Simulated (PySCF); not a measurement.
# C4H9NO2Si: runs on many settings

Which settings matter for C4H9NO2Si (`CC(=O)N/C=C/O[SiH3]`), and how do bad ones show?

The runs use PySCF 2.14.0, with density-fitted response routines of our own; the level of theory stands in each step. All values are computed, except where a source is named. Atoms count from 0, in the outputs and in this text.

1 further run of the same task is left out (set aside as unsound or not needed).

## 1. Starting geometry

17 atoms, charge 0, multiplicity 1; geometry from: GFN2-xTB.

Bonds of the start (Å): C0–C1 1.51, C1–O2 1.21, C1–N3 1.37, N3–C4 1.39, C4–C5 1.33, C5–O6 1.34, O6–Si7 1.63, C0–H8 1.09, C0–H9 1.09, C0–H10 1.09, N3–H11 1.01, C4–H12 1.08, C5–H13 1.08, Si7–H14 1.46, Si7–H15 1.45, Si7–H16 1.46.

## 2. TDDFT and polarisability: PW91/def2-SVPD

Job settings and geometry (Å):

```
{"job": {"kind": "uv", "xc": "PW91", "basis": "def2-SVPD", "nstates": 3, "ntriplets": 5, "tda": true}, "charge": 0, "multiplicity": 1}
C     -3.343435    -0.068342    -0.415093
C     -1.950887    -0.358016     0.100472
O     -1.677916    -1.274832     0.840136
N     -1.012128     0.521127    -0.362326
C      0.335258     0.427110    -0.032111
C      1.263131     1.271047    -0.470405
O      2.573110     1.209075    -0.174961
Si     3.448385     0.177963     0.735992
H     -3.607222     0.973804    -0.250904
H     -3.390295    -0.279171    -1.481972
H     -4.053263    -0.707592     0.101001
H     -1.291107     1.271153    -0.977420
H      0.566505    -0.400035     0.620442
H      1.024352     2.101931    -1.124968
H      2.997552     0.196489     2.127415
H      4.755050     0.785309     0.541764
H      3.355909    -1.185527     0.213030
```

Method: TDA PW91/def2-SVPD, vertical, gas phase, core orbitals frozen in the response.

Launch:

```console
OMP_NUM_THREADS=1 python probes_run.py task.json out
```

One launch serves the whole session: the jobs run in the order shown.

The program printed:

```text
coarse grid: 14784 points
cycle   1  E = -651.6839330360  dE =  1.116e+00  |g| = 1.110e+00  |ddm| = 7.790e+00
cycle   2  E = -648.4927254769  dE =  3.191e+00  |g| = 3.445e+00  |ddm| = 4.840e+01
cycle   3  E = -651.7644402692  dE = -3.272e+00  |g| = 8.258e-01  |ddm| = 4.829e+01
cycle   4  E = -651.9220400266  dE = -1.576e-01  |g| = 2.627e-01  |ddm| = 1.533e+00
cycle   5  E = -651.9284024465  dE = -6.362e-03  |g| = 1.932e-01  |ddm| = 6.189e-01
cycle   6  E = -651.9367091368  dE = -8.307e-03  |g| = 6.737e-02  |ddm| = 3.323e-01
cycle   7  E = -651.9378180579  dE = -1.109e-03  |g| = 2.169e-02  |ddm| = 1.596e-01
cycle   8  E = -651.9379277604  dE = -1.097e-04  |g| = 4.451e-03  |ddm| = 3.210e-02
cycle   9  E = -651.9379320937  dE = -4.333e-06  |g| = 1.127e-03  |ddm| = 1.156e-02
final grid: 138520 points
cycle  10  E = -652.0687086902  dE = -3.608e-05  |g| = 1.509e-02  |ddm| = 2.810e-01
cycle  11  E = -652.0684431766  dE =  2.655e-04  |g| = 3.888e-02  |ddm| = 5.917e-02
cycle  12  E = -652.0687481023  dE = -3.049e-04  |g| = 5.900e-03  |ddm| = 4.917e-02
cycle  13  E = -652.0687559699  dE = -7.868e-06  |g| = 8.211e-04  |ddm| = 8.784e-03
cycle  14  E = -652.0687560917  dE = -1.218e-07  |g| = 3.379e-04  |ddm| = 1.608e-03
cycle  15  E = -652.0687561128  dE = -2.115e-08  |g| = 1.228e-04  |ddm| = 6.087e-04
cycle  16  E = -652.0687561161  dE = -3.248e-09  |g| = 4.707e-05  |ddm| = 2.766e-04
cycle  17  E = -652.0687561167  dE = -6.285e-10  |g| = 9.786e-06  |ddm| = 8.984e-05
converged SCF energy = -652.0687561167

Static polarisability (au): isotropic 100.302, principal 67.586 90.173 143.148

Singlet excitations
state   eV       nm        f      main configurations
  1   4.4319    279.8   0.00041   H->L+1 1.00
  2   4.6552    266.3   0.00193   H->L+2 1.00
  3   4.9832    248.8   0.00037   H-1->L 0.99

Triplet excitations (Tamm-Dancoff, eV): 3.5438 4.3536 4.5966 4.6631 4.8202
```

It took 2.2 min on 1 thread, shared host.

Frontier orbitals and where they lie:

```
orbital     eV                         atoms
 HOMO−3  -7.80   O6 43 %, Si7 18 %, H15 11 %
 HOMO−2  -7.76     O2 29 %, N3 18 %, O6 14 %
 HOMO−1  -6.02      O2 70 %, C1 10 %, C0 9 %
   HOMO  -5.17     C5 21 %, N3 20 %, C4 20 %
   LUMO  -1.16     C1 23 %, C5 19 %, O2 18 %
 LUMO+1  -0.76  Si7 41 %, H14 12 %, H16 12 %
 LUMO+2  -0.53     H11 23 %, C0 15 %, N3 9 %
```

Ground-state properties from the same run:

```
           property  computed
  dipole moment (D)      3.13
polarisability (Å³)     14.86
 HOMO–LUMO gap (eV)      4.01
      −ε(HOMO) (eV)      5.17
```

## 3. TDDFT and polarisability: KT3/6-31G*

The job, as its differences from that of step 2:

```diff
@@ -1,4 +1,4 @@
-{"job": {"kind": "uv", "xc": "PW91", "basis": "def2-SVPD", "nstates": 3, "ntriplets": 5, "tda": true}, "charge": 0, "multiplicity": 1}
+{"job": {"kind": "uv", "xc": "KT3", "basis": "6-31G*", "nstates": 1, "ntriplets": 0, "tda": true, "scf": {"aux": "cc-pvdz-ri", "max_cycle": 67}}, "charge": 0, "multiplicity": 1}
 C     -3.343435    -0.068342    -0.415093
-C     -1.950887    -0.358016     0.100472
+C     -3.204180    -0.097309    -0.363536
 O     -1.677916    -1.274832     0.840136
```

Level: TDA KT3/6-31G*, vertical, gas phase, core orbitals frozen in the response.

The program printed:

```text
final grid: 138520 points
cycle   1  E = -594.5297873786  dE =  2.225e+01  |g| = 1.804e+00  |ddm| = 1.271e+04
cycle   2  E = -581.0309582141  dE =  1.350e+01  |g| = 3.141e+00  |ddm| = 1.401e+01
cycle   3  E = -593.4521278579  dE = -1.242e+01  |g| = 2.519e+00  |ddm| = 1.418e+01
cycle   4  E = -593.7825734007  dE = -3.304e-01  |g| = 2.296e+00  |ddm| = 2.484e+00
cycle   5  E = -593.7176305404  dE =  6.494e-02  |g| = 2.360e+00  |ddm| = 1.194e+00
cycle   6  E = -593.7472177979  dE = -2.959e-02  |g| = 2.336e+00  |ddm| = 6.876e-01
cycle   7  E = -593.7425615164  dE =  4.656e-03  |g| = 2.340e+00  |ddm| = 2.282e-01
cycle   8  E = -593.7448966566  dE = -2.335e-03  |g| = 2.338e+00  |ddm| = 1.011e-01
cycle   9  E = -593.7428116948  dE =  2.085e-03  |g| = 2.342e+00  |ddm| = 5.791e-02
cycle  10  E = -593.3573588106  dE =  3.855e-01  |g| = 2.480e+00  |ddm| = 4.494e+00
[... 47 cycles left out ...]
cycle  58  E = -594.2087670094  dE =  1.004e+00  |g| = 1.501e+00  |ddm| = 4.604e+00
cycle  59  E = -595.2852106937  dE = -1.076e+00  |g| = 7.264e-01  |ddm| = 3.079e+00
cycle  60  E = -595.4045749530  dE = -1.194e-01  |g| = 5.644e-01  |ddm| = 3.760e+00
cycle  61  E = -595.3075124962  dE =  9.706e-02  |g| = 9.543e-01  |ddm| = 3.430e+00
cycle  62  E = -595.3914832308  dE = -8.397e-02  |g| = 8.363e-01  |ddm| = 6.605e-01
cycle  63  E = -595.3109067590  dE =  8.058e-02  |g| = 9.453e-01  |ddm| = 1.028e+00
cycle  64  E = -595.3098001763  dE =  1.107e-03  |g| = 9.591e-01  |ddm| = 9.493e-01
cycle  65  E = -595.3042908573  dE =  5.509e-03  |g| = 9.662e-01  |ddm| = 1.050e-01
cycle  66  E = -595.1122761013  dE =  1.920e-01  |g| = 8.713e-01  |ddm| = 2.919e+00
cycle  67  E = -595.0876569996  dE =  2.462e-02  |g| = 1.173e+00  |ddm| = 3.287e+00
SCF not converged, last energy = -595.0876569996
```

Run time: 2.9 min. Hardware: 1 thread, shared host.

Why it failed: After 67 cycles the gradient is still 1.2e+00, on a distorted geometry. Numbers printed on the way are no properties of the molecule.

(Part 1 of 2 ends here.)
